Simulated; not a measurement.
# RbCdH3 (element-swapped structure, charge -1): how the settings move a relaxation

Question: which choices in the input matter for RbCdH3 (element-swapped structure, charge -1)?

Program: an electronic-structure code. Level of theory: reference: DFT PBE, plane waves, PAW, scalar-relativistic, collinear spin. These are calculated values, not measurements.

**1. Starting point**

It takes space group Pm-3m (No. 221, cubic). Conventional cell: a = 4.306 Å, b = 4.306 Å, c = 4.306 Å, α = 90.00°, β = 90.00°, γ = 90.00°. Around Rb (site symmetry m-3m) lie 12 H at 3.04 Å. Around Cd (site symmetry m-3m) lie 6 H at 2.15 Å. H (site symmetry 4/mmm) has 2 Cd at 2.15 Å and 4 Rb at 3.04 Å as nearest neighbours.

As a file:

```cif
data_structure
_symmetry_space_group_name_H-M 'Pm-3m'
_symmetry_Int_Tables_number 221
_cell_length_a 4.3060
_cell_length_b 4.3060
_cell_length_c 4.3060
_cell_angle_alpha 90.000
_cell_angle_beta 90.000
_cell_angle_gamma 90.000
_cell_volume 79.84
loop_
_atom_site_label
_atom_site_type_symbol
_atom_site_symmetry_multiplicity
_atom_site_Wyckoff_symbol
_atom_site_fract_x
_atom_site_fract_y
_atom_site_fract_z
_atom_site_occupancy
Rb1 Rb 1 a 0.00000 0.00000 0.00000 1
Cd1 Cd 1 b 0.50000 0.50000 0.50000 1
H1 H 3 c 0.00000 0.50000 0.50000 1
```

**2. Baseline**

Contents of input.yaml:

```yaml
crystal:
  lattice:
    - [4.306035, 0.0, 0.0]
    - [0.0, 4.306035, 0.0]
    - [0.0, 0.0, 4.306035]
  atoms:
    - { symbol: Rb, position: [0.0, 0.0, 0.0] }
    - { symbol: Cd, position: [0.5, 0.5, 0.5] }
    - { symbol: H, position: [0.0, 0.5, 0.5] }
    - { symbol: H, position: [0.5, 0.0, 0.5] }
    - { symbol: H, position: [0.5, 0.5, 0.0] }
kpoints:
  mp_grid: { grid: [4, 4, 4], shift: [0, 0, 0] }
magnetization:
  spin_polarized: true
scf:
  occupations: { method: fermi_dirac, width: 0.0771 }
hamiltonian:
  pseudopotentials: { kind: paw }
  xc: pbe
basis:
  ecutwfc: 420
total_charge: -1.0
output:
  forces: true
  stress: true
  eigenvalues: true
  write_density: true
  write_potential: true
  elf: true
  volumetric_format: npy
relax:
  max_steps: 40
  cell: {}
```

On the command line:

```sh
$ dft run input.yaml --threads 1 --pin off --max-ram 2560MiB --backend cpu --events-out ev --progress --plain --runs-dir out
```

Output, cut to the lines that bear on the results:

```text
Warning: RAYON_NUM_THREADS=1 ignored (pool sized by the plan → 1); use --threads N
[...]
Pseudopotentials: kind: paw
Pseudopotential: Rb, paw, valence charge 9, recommended cutoff 420 eV (normal), Rb.paw
Pseudopotential: Cd, paw, valence charge 20, recommended cutoff 420 eV (normal), Cd.paw
Pseudopotential: H, paw, valence charge 1, recommended cutoff 420 eV (normal), H.paw
Functional definition: PBE
[...]
Crystal: 5 atoms, lattice volume = 79.842 Å³
Basis set: ecut = 420 eV, 1551 PW (Γ), exchange–correlation on 60×60×60 points (8 copies of the dense FFT grid, shifted against one another)
Bands: 22, of which v1, the nominal top of the filled ones, is band 17 counted from 1 (16 counted from 0)
Symmetry: 48 space group operations
Space group: Pm-3m (ITA 221), of the structure as read, at distance tolerance 4.3e-5 Å
k-points: 10 of 64
[...]
SCF iter   1: F=—  HF=-11576.261217 eV  |F-HF|=—  |Δ(HF+E_count)|=         —  Δρ=1.42e-1 (↑1.42e-1 ↓1.42e-1)  dr2=7.87e1  dr2_m=0.00e0  M=0.000 μB ∫|m|=0.000 μB  β_m=0.30  ethr=3.10e-3  ⟨swp⟩=6.0  Hψ=1111  notcnv=0
[...]
spin=Collinear: Resta preconditioning applied to the charge; magnetization (m = ρ↑ − ρ↓) channel mixes plain (no charge-response kernel on spin).
[...]
Free energy (F): -11560.533567 eV
[...]
E sigma→0 (E₀):  -11560.525266 eV
Entropy (-TS):   -0.016601 eV (-3.320 meV/atom)
Fermi energy:    10.318099 eV
[...]
--- Forces (eV/Å), atoms counted from 1 ---
  atom   1  Rb    -0.00000000    -0.00000000     0.00000000
  atom   2  Cd     0.00000000    -0.00000000     0.00000000
  atom   3  H      0.00000000    -0.00000000     0.00000000
  atom   4  H     -0.00000000     0.00000000     0.00000000
  atom   5  H      0.00000000     0.00000000     0.00000000
[...]
--- Stress (GPa, compression-positive) ---
       -0.027377       0.000000      -0.000000
        0.000000      -0.027377       0.000000
       -0.000000       0.000000      -0.027377
  P = ⅓ Tr σ = -0.0274 GPa (-0.274 kbar)
--- Band table (eV; the first three rows and the last of 20) ---
[... band rows left out ...]
[...]
--- Relaxed structure (4 steps of the walk, 4 accepted, 1 SCFs on fresh bases) ---
  F+E_penalty+E_count = -11560.53356661 eV   max|allowed force component| = 8.125e-29 eV/Å   (the final SCF, on the basis selected at the relaxed cell)
  cell:  # Å, volume = 71.2866 Å³
    - [4.146381593996112, 7.543225615516673e-34, 3.209883240645393e-34]
    - [7.543225615516673e-34, 4.146381593996112, 0.0]
    - [2.8888949165808538e-34, 0.0, 4.146381593996112]
  atoms:
    - { symbol: Rb, position: [8.945259127664452e-35, -4.975800389747742e-35, -9.317978257966798e-36] }
    - { symbol: Cd, position: [0.49999999999999994, 0.49999999999999994, 0.49999999999999994] }
    - { symbol: H, position: [1.628782814330184e-46, 0.49999999999999994, 0.49999999999999994] }
    - { symbol: H, position: [0.49999999999999994, 2.4226743470890472e-36, 0.49999999999999994] }
    - { symbol: H, position: [0.49999999999999994, 0.49999999999999994, 5.5907869547768915e-36] }
```

It took 6.6 s on 1 thread of Arm Neoverse V2, shared host; peak memory 0.32 GiB.

**3. Variant: accuracy high**

input.yaml: that of step 2 with these lines changed.

```diff
@@ -34 +34,2 @@
   cell: {}
+accuracy: high
```

On the command line:

```sh
$ dft run input.yaml --threads 1 --pin off --max-ram 2560MiB --backend cpu --events-out ev --progress --plain --runs-dir out
```

Output, cut to the lines that bear on the results:

```text
Warning: RAYON_NUM_THREADS=1 ignored (pool sized by the plan → 1); use --threads N
[...]
Pseudopotentials: kind: paw
Pseudopotential: Rb, paw, valence charge 9, recommended cutoff 420 eV (normal), Rb.paw
Pseudopotential: Cd, paw, valence charge 20, recommended cutoff 420 eV (normal), Cd.paw
Pseudopotential: H, paw, valence charge 1, recommended cutoff 420 eV (normal), H.paw
Functional definition: PBE
[...]
Crystal: 5 atoms, lattice volume = 79.842 Å³
Basis set: ecut = 420 eV, 1551 PW (Γ), exchange–correlation on 72×72×72 points (8 copies of the dense FFT grid, shifted against one another)
Bands: 22, of which v1, the nominal top of the filled ones, is band 17 counted from 1 (16 counted from 0)
Symmetry: 48 space group operations
Space group: Pm-3m (ITA 221), of the structure as read, at distance tolerance 4.3e-5 Å
k-points: 10 of 64
[...]
       -0.000000       0.000000      -0.027313
  P = ⅓ Tr σ = -0.0273 GPa (-0.273 kbar)
--- Band table (eV; the first three rows and the last of 20) ---
[... band rows left out ...]
[...]
--- Relaxed structure (4 steps of the walk, 4 accepted, 1 SCFs on fresh bases) ---
  F+E_penalty+E_count = -11560.53356946 eV   max|allowed force component| = 3.290e-29 eV/Å   (the final SCF, on the basis selected at the relaxed cell)
  cell:  # Å, volume = 71.2866 Å³
    - [4.146381882391659, 7.462978534500538e-34, -1.5407439555097885e-33]
    - [4.895071941984224e-34, 4.146381882391659, 0.0]
    - [3.8518598887744713e-34, 0.0, 4.146381882391659]
  atoms:
    - { symbol: Rb, position: [7.752557910775059e-35, -4.509901476859301e-35, -9.317978258018325e-36] }
    - { symbol: Cd, position: [0.49999999999999994, 0.49999999999999994, 0.49999999999999994] }
    - { symbol: H, position: [-1.1927012169791217e-35, 0.49999999999999994, 0.49999999999999994] }
    - { symbol: H, position: [0.49999999999999994, 3.354472172865935e-36, 0.49999999999999994] }
    - { symbol: H, position: [0.49999999999999994, 0.49999999999999994, 5.590786954769392e-36] }
```

Wall time 6.9 s (1 thread of Arm Neoverse V2, shared host); peak memory 0.34 GiB.

Changing the accuracy level hardly moves the energy: 0.0 meV/atom.

**4. Changed: occupations.method gaussian, occupations.width 0.1, lower_state_search standard, xc r2scan**

input.yaml: that of step 2 with these lines changed.

```diff
@@ -16,6 +16,7 @@
 scf:
-  occupations: { method: fermi_dirac, width: 0.0771 }
+  occupations: { method: gaussian, width: 0.1 }
+  lower_state_search: standard
 hamiltonian:
   pseudopotentials: { kind: paw }
-  xc: pbe
+  xc: r2scan
 basis:
@@ -27,6 +28,2 @@
   eigenvalues: true
-  write_density: true
-  write_potential: true
-  elf: true
-  volumetric_format: npy
 relax:
```

On the command line:

```sh
$ dft run input.yaml --threads 1 --pin off --max-ram 2560MiB --backend cpu --events-out ev --progress --plain --runs-dir out
```

Output, cut to the lines that bear on the results:

```text
Warning: basis.ecutwfc = 420 eV is below the records' recommended 500 eV, and the density's cutoff is lower with it unless basis.ecutrho_ratio is high enough to keep the records' density cutoff: compare with a run at a higher cutoff
Warning: RAYON_NUM_THREADS=1 ignored (pool sized by the plan → 1); use --threads N
[...]
Pseudopotentials: kind: paw
Pseudopotential: Rb, paw, valence charge 9, recommended cutoff 500 eV (meta_gga), Rb.paw
Pseudopotential: Cd, paw, valence charge 20, recommended cutoff 500 eV (meta_gga), Cd.paw
Pseudopotential: H, paw, valence charge 1, recommended cutoff 500 eV (meta_gga), H.paw
Functional definition: r2SCAN
[...]
Crystal: 5 atoms, lattice volume = 79.842 Å³
Basis set: ecut = 420 eV, 1551 PW (Γ), exchange–correlation on 120×120×120 points (64 copies of the dense FFT grid, shifted against one another)
Bands: 22, of which v1, the nominal top of the filled ones, is band 17 counted from 1 (16 counted from 0)
Symmetry: 48 space group operations
[...]
  atom   2  Cd    -0.00000000     0.00000000    -0.00000000
  atom   3  H     -0.00000000    -0.00000000     0.00000000
[...]
--- Stress (GPa, compression-positive) ---
       -0.001740       0.000000      -0.000000
        0.000000      -0.001740       0.000000
       -0.000000       0.000000      -0.001740
  P = ⅓ Tr σ = -0.0017 GPa (-0.017 kbar)
--- Band table (eV; the first three rows and the last of 20) ---
[...]
--- Relaxed structure (5 steps of the walk, 5 accepted, 2 SCFs on fresh bases) ---
  F+E_penalty+E_count = -11585.12498841 eV   max|allowed force component| = 6.784e-30 eV/Å   (the final SCF, on the basis selected at the relaxed cell)
  cell:  # Å, volume = 69.6948 Å³
    - [4.115287177387659, -5.6574192116375045e-34, 8.345696425678021e-34]
    - [-5.015442563508427e-34, 4.115287177387659, 0.0]
    - [1.0271626370065257e-33, 0.0, 4.115287177387659]
  atoms:
    - { symbol: Rb, position: [1.1927012170174883e-34, -1.0063416518756864e-35, 4.0999104334969295e-36] }
    - { symbol: Cd, position: [0.5, 0.5, 0.5] }
    - { symbol: H, position: [-4.4726295638857173e-35, 0.5, 0.5] }
    - { symbol: H, position: [0.5, -1.3790607821846382e-35, 0.5] }
    - { symbol: H, position: [0.5, 0.5, 7.827101736665504e-36] }
```

It took 32 s on 1 thread of Arm Neoverse V2, shared host; peak memory 0.44 GiB.

Total energies don't compare across a change of functional; the final volume goes from 71.29 to 69.69 Å³. The smearing and search for lower states changed too. The cutoff is under what these potentials recommend, as the log warns, so basis error is mixed in.

**5. Changing settings: mp_grid.grid [2, 2, 2], ecutwfc 22.0 Ry**

input.yaml: that of step 2 with these lines changed.

```diff
@@ -12,3 +12,3 @@
 kpoints:
-  mp_grid: { grid: [4, 4, 4], shift: [0, 0, 0] }
+  mp_grid: { grid: [2, 2, 2], shift: [0, 0, 0] }
 magnetization:
@@ -21,3 +21,3 @@
 basis:
-  ecutwfc: 420
+  ecutwfc: "22.0 Ry"
 total_charge: -1.0
@@ -27,6 +27,2 @@
   eigenvalues: true
-  write_density: true
-  write_potential: true
-  elf: true
-  volumetric_format: npy
 relax:
```

On the command line:

```sh
$ dft run input.yaml --threads 1 --pin off --max-ram 2560MiB --backend cpu --events-out ev --progress --plain --runs-dir out
```

Output, cut to the lines that bear on the results:

```text
Warning: basis.ecutwfc = 299.325248705868 eV is below the records' recommended 420 eV, and the density's cutoff is lower with it unless basis.ecutrho_ratio is high enough to keep the records' density cutoff: compare with a run at a higher cutoff
Warning: RAYON_NUM_THREADS=1 ignored (pool sized by the plan → 1); use --threads N
[...]
Pseudopotentials: kind: paw
Pseudopotential: Rb, paw, valence charge 9, recommended cutoff 420 eV (normal), Rb.paw
Pseudopotential: Cd, paw, valence charge 20, recommended cutoff 420 eV (normal), Cd.paw
Pseudopotential: H, paw, valence charge 1, recommended cutoff 420 eV (normal), H.paw
Functional definition: PBE
[...]
Crystal: 5 atoms, lattice volume = 79.842 Å³
Basis set: ecut = 299.325248705868 eV, 925 PW (Γ), exchange–correlation on 50×50×50 points (8 copies of the dense FFT grid, shifted against one another)
Bands: 22, of which v1, the nominal top of the filled ones, is band 17 counted from 1 (16 counted from 0)
Symmetry: 48 space group operations
[...]
  atom   5  H      0.00000000    -0.00000000    -0.00000000
[...]
--- Stress (GPa, compression-positive) ---
       -0.013944       0.000000      -0.000000
        0.000000      -0.013944       0.000000
       -0.000000       0.000000      -0.013944
  P = ⅓ Tr σ = -0.0139 GPa (-0.139 kbar)
--- Band table (eV; the first three rows and the last of 8) ---
[... band rows left out ...]
[...]
--- Relaxed structure (7 steps of the walk, 7 accepted, 4 SCFs on fresh bases) ---
  F+E_penalty+E_count = -11559.67731126 eV   max|allowed force component| = 4.011e-25 eV/Å   (the final SCF, on the basis selected at the relaxed cell)
  cell:  # Å, volume = 70.4685 Å³
    - [4.130459264614581, 2.1666711874356403e-33, 1.0496318196910434e-32]
    - [2.423461846687272e-33, 4.130459264614581, -1.2839532962581572e-34]
    - [1.0496318196910434e-32, -1.2839532962581572e-34, 4.130459264614581]
  atoms:
    - { symbol: Rb, position: [2.20649725353234e-34, -1.2486090870885708e-35, 4.099910416390506e-36] }
    - { symbol: Cd, position: [0.5, 0.5, 0.5] }
    - { symbol: H, position: [-7.752557912696769e-35, 0.5, 0.5] }
    - { symbol: H, position: [0.5, 2.4226743613979818e-36, 0.5] }
    - { symbol: H, position: [0.5, 0.5, 7.82710174431145e-36] }
```

It took 5.9 s on 1 thread of Arm Neoverse V2, shared host; peak memory 0.27 GiB.

Changing the k-point mesh and cutoff moves the energy by +171.3 meV/atom, and the final volume goes from 71.29 to 70.47 Å³. More than one kind of setting changed, and this run alone doesn't tell their shares apart. The log warns that the cutoff is under what these potentials recommend, so the shift holds truncation error. These settings are too coarse to quote as the system's properties.

**6. Changing settings: ecutwfc 400 eV**

input.yaml: that of step 2 with these lines changed.

```diff
@@ -21,3 +21,3 @@
 basis:
-  ecutwfc: 420
+  ecutwfc: "400 eV"
 total_charge: -1.0
@@ -27,6 +27,2 @@
   eigenvalues: true
-  write_density: true
-  write_potential: true
-  elf: true
-  volumetric_format: npy
 relax:
```

On the command line:

```sh
$ dft run input.yaml --threads 1 --pin off --max-ram 2560MiB --backend cpu --events-out ev --progress --plain --runs-dir out
```

Output, cut to the lines that bear on the results:

```text
Warning: basis.ecutwfc = 400 eV is below the records' recommended 420 eV, and the density's cutoff is lower with it unless basis.ecutrho_ratio is high enough to keep the records' density cutoff: compare with a run at a higher cutoff
Warning: RAYON_NUM_THREADS=1 ignored (pool sized by the plan → 1); use --threads N
[...]
Pseudopotentials: kind: paw
Pseudopotential: Rb, paw, valence charge 9, recommended cutoff 420 eV (normal), Rb.paw
Pseudopotential: Cd, paw, valence charge 20, recommended cutoff 420 eV (normal), Cd.paw
Pseudopotential: H, paw, valence charge 1, recommended cutoff 420 eV (normal), H.paw
Functional definition: PBE
[...]
Crystal: 5 atoms, lattice volume = 79.842 Å³
Basis set: ecut = 400 eV, 1419 PW (Γ), exchange–correlation on 60×60×60 points (8 copies of the dense FFT grid, shifted against one another)
Bands: 22, of which v1, the nominal top of the filled ones, is band 17 counted from 1 (16 counted from 0)
Symmetry: 48 space group operations
[...]
       -0.029824      -0.000000      -0.000000
       -0.000000      -0.029824       0.000000
       -0.000000       0.000000      -0.029824
  P = ⅓ Tr σ = -0.0298 GPa (-0.298 kbar)
--- Band table (eV; the first three rows and the last of 20) ---
[... band rows left out ...]
[...]
--- Relaxed structure (4 steps of the walk, 4 accepted, 1 SCFs on fresh bases) ---
  F+E_penalty+E_count = -11560.53251100 eV   max|allowed force component| = 3.379e-29 eV/Å   (the final SCF, on the basis selected at the relaxed cell)
  cell:  # Å, volume = 71.3010 Å³
    - [4.146661152926172, -2.8888949165808538e-34, 7.7037197775489426e-34]
    - [-2.246918268451775e-34, 4.146661152926172, 0.0]
    - [7.7037197775489426e-34, 0.0, 4.146661152926172]
  atoms:
    - { symbol: Rb, position: [-1.0436135649128212e-35, 1.4722405647267968e-35, -9.317978258002052e-36] }
    - { symbol: Cd, position: [0.49999999999999994, 0.49999999999999994, 0.49999999999999994] }
    - { symbol: H, position: [-2.534490086208037e-35, 0.49999999999999994, 0.49999999999999994] }
    - { symbol: H, position: [0.49999999999999994, -1.1367933475183058e-35, 0.49999999999999994] }
    - { symbol: H, position: [0.49999999999999994, 0.49999999999999994, 5.5907869547941843e-36] }
```

Run time: 6.1 s. Hardware: 1 thread of Arm Neoverse V2, shared host; peak memory 0.32 GiB.

Changing the cutoff leaves the energy as it was (+0.2 meV/atom).

**7. Comparison**

```csv
run,ending,energy change,pressure (GPa),gap (eV),force (eV/Å),cycles,time
reference,converged,0,0.0,0.00,0.00,33,6.6 s
1: accuracy high,converged,0.0 meV/atom,0.0,0.00,0.00,32,6.9 s
"2: occupations.method gaussian, occupations.width 0.1, lower_state_search standard, xc r2scan",converged,not comparable,0.0,0.00,0.00,-,32 s
"3: mp_grid.grid [2, 2, 2], ecutwfc 22.0 Ry",converged,+171.3 meV/atom,0.0,0.00,0.00,73,5.9 s
4: ecutwfc 400 eV,converged,+0.2 meV/atom,0.0,0.00,0.00,33,6.1 s
```

Times don't compare one to one where runs were asked for different outputs or read a saved state (see the inputs); cycles may leave out searches for a lower state.

Of the converged runs whose energies compare with the reference's, «mp_grid.grid [2, 2, 2], ecutwfc 22.0 Ry» moves the energy most (+171.3 meV/atom) and «accuracy high» least (0.0 meV/atom). Runs 2, 3 and 4 ran under the cutoff that the potentials recommend, as the log warns, so basis error is mixed into their values.

Caveats on the reference run: it ends with small moments or none, though an odd electron count or open d shells could carry moments; its mesh is coarse for a cell with so small a gap or none; the charged cell sits in a uniform background, which enters energy and pressure.
